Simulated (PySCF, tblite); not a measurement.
# CH12O3Si4, a small molecule taken as a stand-in for a surface group (silica-backed Si): NMR shifts, core binding energies and electronic excitations, part 2 of 2

tblite 0.8.0 and PySCF 2.14.0. Atoms count from 0, parts from 1. Earlier steps stand in the parts before.

## 5. X-ray photoelectron lines: SCAN, X2C

The job: settings as JSON, then the geometry in Å.

```
{"job": {"kind": "xps", "holes": 5}, "charge": 0, "multiplicity": 1}
Si    -1.790656    -0.667979    -1.838812
O     -0.936328     0.584809    -1.169807
Si     0.108721     1.003309     0.037479
O      1.566892     0.285515    -0.252282
Si     2.303755    -1.158052    -0.599433
O     -0.484126     0.430551     1.467586
Si    -0.817575    -0.941693     2.334926
C      0.301269     2.831571     0.112219
H     -2.184739    -0.289178    -3.224570
H     -3.014525    -0.951767    -1.031981
H     -0.944946    -1.901877    -1.883364
H      1.684563    -2.257023     0.205489
H      2.158560    -1.482156    -2.049610
H      3.749505    -1.049114    -0.257098
H      0.412099    -1.429858     3.026671
H     -1.864177    -0.624519     3.346720
H     -1.320031    -2.017366     1.424168
H      0.649832     3.221651    -0.855250
H      1.034539     3.108336     0.883855
H     -0.658768     3.309400     0.356094
```

Level: delta-SCF UKS SCAN, pcX-2 on the ionised atom, pcseg-1 elsewhere, spin-free X2C.

What it wrote:

```text
ground state, core basis on atom 1 (O), 219 functions
  cycle   1  E = -1431.11471534  |g| = 1.30e+00
  cycle   2  E = -1430.17689268  |g| = 2.52e+00
  cycle   3  E = -1431.41139849  |g| = 2.37e-01
  cycle   4  E = -1431.42390101  |g| = 1.08e-01
  cycle   5  E = -1431.42626369  |g| = 4.21e-02
  cycle   6  E = -1431.42657101  |g| = 1.46e-02
  cycle   7  E = -1431.42660870  |g| = 4.89e-03
  cycle   8  E = -1431.42661792  |g| = 8.92e-04
  cycle   9  E = -1431.42661672  |g| = 1.23e-04
  E(ground) = -1431.56454674 Eh
hole in O 1s of atom 1
  cycle   1  E = -1410.82688852  |g| = 2.23e+00
  cycle   2  E = -1410.33453924  |g| = 2.22e+00
  cycle   3  E = -1411.59804432  |g| = 4.41e-01
  cycle   4  E = -1411.62613699  |g| = 3.06e-01
  cycle   5  E = -1411.66101396  |g| = 6.91e-02
  cycle   6  E = -1411.66266628  |g| = 2.00e-02
  cycle   7  E = -1411.66287451  |g| = 4.77e-03
  cycle   8  E = -1411.66288665  |g| = 1.73e-03
  cycle   9  E = -1411.66288602  |g| = 9.15e-04
  cycle  10  E = -1411.66288657  |g| = 5.23e-04
  cycle  11  E = -1411.66288813  |g| = 9.22e-05
  E(ion) = -1411.80155973 Eh   <S^2> = 0.7620   hole on atom = 1.000   binding energy = 537.778 eV
ground state, core basis on atom 2 (Si), 230 functions
  cycle   1  E = -1431.50567328  |g| = 3.14e-01
  cycle   2  E = -1431.49993768  |g| = 2.20e-01
  cycle   3  E = -1431.50256722  |g| = 1.78e-01
  cycle   4  E = -1431.50845461  |g| = 2.72e-02
  cycle   5  E = -1431.50859200  |g| = 5.16e-03
  cycle   6  E = -1431.50859364  |g| = 1.56e-03
  cycle   7  E = -1431.50859177  |g| = 2.84e-04
  E(ground) = -1431.60887989 Eh
hole in Si 2p of atom 2
  cycle   1  E = -1427.19934804  |g| = 1.25e+00
  cycle   2  E = -1426.97074651  |g| = 1.24e+00
  cycle   3  E = -1427.47036166  |g| = 3.43e-01
  cycle   4  E = -1427.52052321  |g| = 1.12e-01
  cycle   5  E = -1427.52362436  |g| = 5.56e-02
  cycle   6  E = -1427.52502251  |g| = 6.80e-03
  cycle   7  E = -1427.52503269  |g| = 4.71e-03
  cycle   8  E = -1427.52504447  |g| = 1.23e-03
  cycle   9  E = -1427.52504512  |g| = 6.72e-04
  cycle  10  E = -1427.52504359  |g| = 1.64e-04
  E(ion) = -1427.63620217 Eh   <S^2> = 0.7515   hole on atom = 1.003   binding energy = 108.102 eV
  2p3/2 = 107.942 eV   2p1/2 = 108.570 eV
ground state, core basis on atom 3 (O), 219 functions
  cycle   1  E = -1431.42505200  |g| = 1.14e-01
  cycle   2  E = -1431.42260776  |g| = 1.37e-01
  cycle   3  E = -1431.42550074  |g| = 5.14e-02
  cycle   4  E = -1431.42594289  |g| = 6.47e-03
  cycle   5  E = -1431.42595469  |g| = 2.13e-03
  cycle   6  E = -1431.42595404  |g| = 4.95e-04
  E(ground) = -1431.56451524 Eh
hole in O 1s of atom 3
  cycle   1  E = -1410.82683587  |g| = 2.23e+00
  cycle   2  E = -1410.33673833  |g| = 2.22e+00
  cycle   3  E = -1411.59737072  |g| = 4.42e-01
  cycle   4  E = -1411.62594529  |g| = 3.03e-01
  cycle   5  E = -1411.66031583  |g| = 6.95e-02
  cycle   6  E = -1411.66199729  |g| = 1.97e-02
  cycle   7  E = -1411.66220041  |g| = 4.93e-03
  cycle   8  E = -1411.66221296  |g| = 2.39e-03
  cycle   9  E = -1411.66221261  |g| = 1.36e-03
  cycle  10  E = -1411.66221292  |g| = 4.58e-04
  E(ion) = -1411.80154896 Eh   <S^2> = 0.7621   hole on atom = 1.000   binding energy = 537.778 eV
ground state, core basis on atom 5 (O), 219 functions
  cycle   1  E = -1431.42307977  |g| = 1.63e-01
  cycle   2  E = -1431.41318071  |g| = 2.68e-01
  cycle   3  E = -1431.42621886  |g| = 3.30e-02
  cycle   4  E = -1431.42638462  |g| = 1.48e-02
  cycle   5  E = -1431.42642306  |g| = 2.91e-03
  cycle   6  E = -1431.42642390  |g| = 4.56e-04
  E(ground) = -1431.56447616 Eh
hole in O 1s of atom 5
  cycle   1  E = -1410.82585249  |g| = 2.23e+00
  cycle   2  E = -1410.33159454  |g| = 2.22e+00
  cycle   3  E = -1411.59766073  |g| = 4.43e-01
  cycle   4  E = -1411.62585651  |g| = 3.09e-01
  cycle   5  E = -1411.66132660  |g| = 7.02e-02
  cycle   6  E = -1411.66303527  |g| = 1.98e-02
  cycle   7  E = -1411.66323906  |g| = 5.26e-03
  cycle   8  E = -1411.66324940  |g| = 2.83e-03
  cycle   9  E = -1411.66325229  |g| = 1.19e-03
  cycle  10  E = -1411.66325326  |g| = 3.49e-04
  E(ion) = -1411.80173758 Eh   <S^2> = 0.7616   hole on atom = 1.000   binding energy = 537.772 eV
ground state, core basis on atom 7 (C), 219 functions
  cycle   1  E = -1431.38767816  |g| = 1.27e-01
  cycle   2  E = -1431.38144049  |g| = 2.14e-01
  cycle   3  E = -1431.38997504  |g| = 2.00e-02
  cycle   4  E = -1431.39002833  |g| = 1.27e-02
  cycle   5  E = -1431.39005900  |g| = 2.44e-03
  cycle   6  E = -1431.39006018  |g| = 4.46e-04
  E(ground) = -1431.53124934 Eh
hole in C 1s of atom 7
  cycle   1  E = -1420.15846811  |g| = 1.50e+00
  cycle   2  E = -1419.71800613  |g| = 1.66e+00
  cycle   3  E = -1420.68879010  |g| = 2.98e-01
  cycle   4  E = -1420.71278466  |g| = 1.57e-01
  cycle   5  E = -1420.72156418  |g| = 4.06e-02
  cycle   6  E = -1420.72211955  |g| = 5.53e-03
  cycle   7  E = -1420.72213469  |g| = 3.55e-03
  cycle   8  E = -1420.72213963  |g| = 1.33e-03
  cycle   9  E = -1420.72213814  |g| = 1.09e-03
  cycle  10  E = -1420.72214119  |g| = 3.30e-04
  E(ion) = -1420.86225579 Eh   <S^2> = 0.7664   hole on atom = 1.000   binding energy = 290.318 eV
```

Wall time 67 s (1 thread of Arm Neoverse V2, shared host); peak memory 1 GiB.

The holes in one table. −ε is the ground-state orbital energy:

| hole | stands for | environment | ΔSCF (eV; 2p as the shell's mean) | −ε (eV) | ⟨S²⟩ |
| --- | --- | --- | --- | --- | --- |
| O1s on O1 | O1 | oxygen bonded to 2 Si | 537.78 | 516.5 | 0.762 |
| Si2p on Si2 | Si2 | silicon bonded to C, 3 O | 108.15 | 97.4 | 0.751 |
| O1s on O3 | O3 | oxygen bonded to 2 Si | 537.78 | 516.5 | 0.762 |
| O1s on O5 | O5 | oxygen bonded to 2 Si | 537.77 | 516.5 | 0.762 |
| C1s on C7 | C7 | carbon bonded to Si, 3 H | 290.32 | 273.3 | 0.766 |

With the spin-orbit splitting: Si2 2p3/2 107.94, 2p1/2 108.57 eV. The table gives each 2p level as the mean over the whole 2p shell (two parts 2p3/2, one part 2p1/2), which differs a little from the single hole in the log.

## 6. Excited states and response: CAM-B3LYP/def2-SVPD

The job, as its differences from that of step 5:

```diff
@@ -1,2 +1,2 @@
-{"job": {"kind": "xps", "holes": 5}, "charge": 0, "multiplicity": 1}
+{"job": {"kind": "uv", "xc": "CAM-B3LYP", "basis": "def2-SVPD", "nstates": 6, "ntriplets": 2, "ip": true}, "charge": 0, "multiplicity": 1}
 Si    -1.790656    -0.667979    -1.838812
```

Method: TDDFT CAM-B3LYP/def2-SVPD, vertical, gas phase, core orbitals frozen in the response.

What it wrote:

```text
coarse grid: 18280 points
cycle   1  E = -1428.1472320898  dE =  5.263e-01  |g| = 1.171e+00  |ddm| = 8.167e+00
cycle   2  E = -1427.9506476123  dE =  1.966e-01  |g| = 1.569e+00  |ddm| = 4.683e+00
cycle   3  E = -1428.4039411114  dE = -4.533e-01  |g| = 7.828e-02  |ddm| = 2.057e+00
cycle   4  E = -1428.4052783830  dE = -1.337e-03  |g| = 3.378e-02  |ddm| = 2.725e-01
cycle   5  E = -1428.4055659441  dE = -2.876e-04  |g| = 5.791e-03  |ddm| = 9.850e-02
cycle   6  E = -1428.4055751372  dE = -9.193e-06  |g| = 1.064e-03  |ddm| = 2.570e-02
final grid: 157000 points
cycle   7  E = -1428.6124427802  dE = -1.650e-05  |g| = 2.882e-03  |ddm| = 7.756e-02
cycle   8  E = -1428.6124428009  dE = -2.071e-08  |g| = 3.023e-03  |ddm| = 1.128e-02
cycle   9  E = -1428.6124447321  dE = -1.931e-06  |g| = 3.757e-04  |ddm| = 5.072e-03
cycle  10  E = -1428.6124447579  dE = -2.584e-08  |g| = 1.210e-04  |ddm| = 7.870e-04
cycle  11  E = -1428.6124447611  dE = -3.139e-09  |g| = 2.499e-05  |ddm| = 2.792e-04
cycle  12  E = -1428.6124447612  dE = -1.273e-10  |g| = 1.068e-05  |ddm| = 5.956e-05
converged SCF energy = -1428.6124447612

Static polarisability (au): isotropic 120.545, principal 118.981 121.259 121.395

Singlet excitations
state   eV       nm        f      main configurations
  1   7.4131    167.3   0.00046   H->L 0.78
  2   7.6080    163.0   0.00320   H-1->L 0.70
  3   7.6145    162.8   0.00311   H-2->L 0.69
  4   7.8471    158.0   0.00303   H-5->L 0.42, H->L+2 0.14
  5   7.8495    158.0   0.00326   H-4->L 0.42, H->L+3 0.13
  6   7.9614    155.7   0.02508   H-3->L 0.35, H-1->L+3 0.16, H-2->L+2 0.16

Triplet excitations (Tamm-Dancoff, eV): 7.0939 7.2401
Vertical ionisation energy (delta-SCF) = 10.6225 eV
```

Wall time 7.4 min (1 thread of Arm Neoverse V2, shared host); peak memory 1.9 GiB.

The orbitals next to the gap, with their largest atomic shares:

| orbital | eV | atoms |
| --- | --- | --- |
| HOMO−3 | -10.71 | C7 20 %, O3 10 %, O1 10 % |
| HOMO−2 | -10.22 | O3 17 %, O1 15 %, Si4 11 % |
| HOMO−1 | -10.21 | O5 20 %, Si6 13 %, O1 11 % |
| HOMO | -9.99 | O3 17 %, O1 17 %, O5 17 % |
| LUMO | 0.52 | Si2 15 %, Si4 10 %, Si0 10 % |
| LUMO+1 | 1.11 | Si0 18 %, Si4 18 %, Si6 18 % |
| LUMO+2 | 1.39 | Si0 27 %, Si4 19 %, H8 8 % |

With each of the 6 states as a Gaussian band of 0.4 eV half-width at 1/e, the curve within the window shown has maxima at 157 nm (ε 1,400) L/(mol cm). Beyond the last state computed it falls off for lack of states. The curve at chosen wavelengths:

| nm | ε (L/mol/cm) |
| --- | --- |
| 150 | 685 |
| 151 | 839 |
| 152 | 992 |
| 154 | 1249 |
| 155 | 1335 |
| 156 | 1385 |
| 157 | 1398 |
| 159 | 1317 |
| 160 | 1234 |
| 161 | 1132 |
| 162 | 1019 |
| 164 | 781 |
| 165 | 668 |
| 166 | 562 |
| 167 | 467 |
| 169 | 310 |
| 170 | 248 |
| 171 | 196 |
| 172 | 153 |
| 174 | 90 |
| 175 | 68 |
| 176 | 51 |
| 177 | 38 |
| 179 | 20 |
| 180 | 14 |
| 181 | 10 |

Further results of this job:

| property | computed |
| --- | --- |
| dipole moment (D) | 0.11 |
| polarisability (Å³) | 17.86 |
| HOMO–LUMO gap (eV) | 10.52 |
| −ε(HOMO) (eV) | 9.99 |

## 7. What came out

This closing draws on all 2 parts.

| quantity | value |
| --- | --- |
| rotational constants (main isotopes) | 0.82, 0.82, 0.70 GHz |
| ¹³C shifts against TMS (PBE0/pcSseg-1) | -3.9 ppm |
| ¹H shifts against TMS (PBE0/pcSseg-1, means over atoms taken as alike) | 5.27, 5.27, 5.27, 5.17, 5.17, 5.15, 4.99, 4.99, 4.99, 0.12 ppm |
| ²⁹Si shifts against TMS (PBE0/pcSseg-1) | -40.0, -40.0, -40.0, -50.0 ppm |
| ¹⁷O shifts against H2O (PBE0/pcSseg-1) | 55.4, 55.0, 54.7 ppm |
| O1s binding energies, SCAN/pcX-2 | O1 537.78, O3 537.78, O5 537.77 eV |
| Si2p binding energies, SCAN/pcX-2 (standing for 1 of 4 atoms) | Si2 108.15 eV |
| C1s binding energies, SCAN/pcX-2 | C7 290.32 eV |
| lowest singlet (CAM-B3LYP/def2-SVPD) | 7.41 eV (167 nm), f = 0.000 |
| brightest single state of those computed | state 6, 7.96 eV, f = 0.025 |
| lowest triplet | 7.09 eV |
| vertical ionisation energy (ΔSCF) | 10.62 eV |

In words: The optimisation took 4 steps and gained 0.532 eV; among the close pairs (by a distance rule), Si0–H10 changed most, from 1.430 to 1.497 Å (PBE0/def2-SVP). The O1s levels computed lie within 0.01 eV of one another, too close to rank. The lowest singlet, at 7.41 eV, is HOMO→LUMO 0.78 and is dark; of the 6 states computed, the strongest absorption comes from state 6 at 7.96 eV (the last computed, so partners may be missing). The lowest triplet lies 0.32 eV below the lowest singlet (triplets in Tamm-Dancoff, singlets in full TDDFT). The orbital energy would give 9.99 eV for ionisation, ΔSCF gives 10.62 eV. A capped cluster stands for the solid here, so long-range fields and strain are missing, and bands or shifts of the capping hydrogens have no counterpart in it.
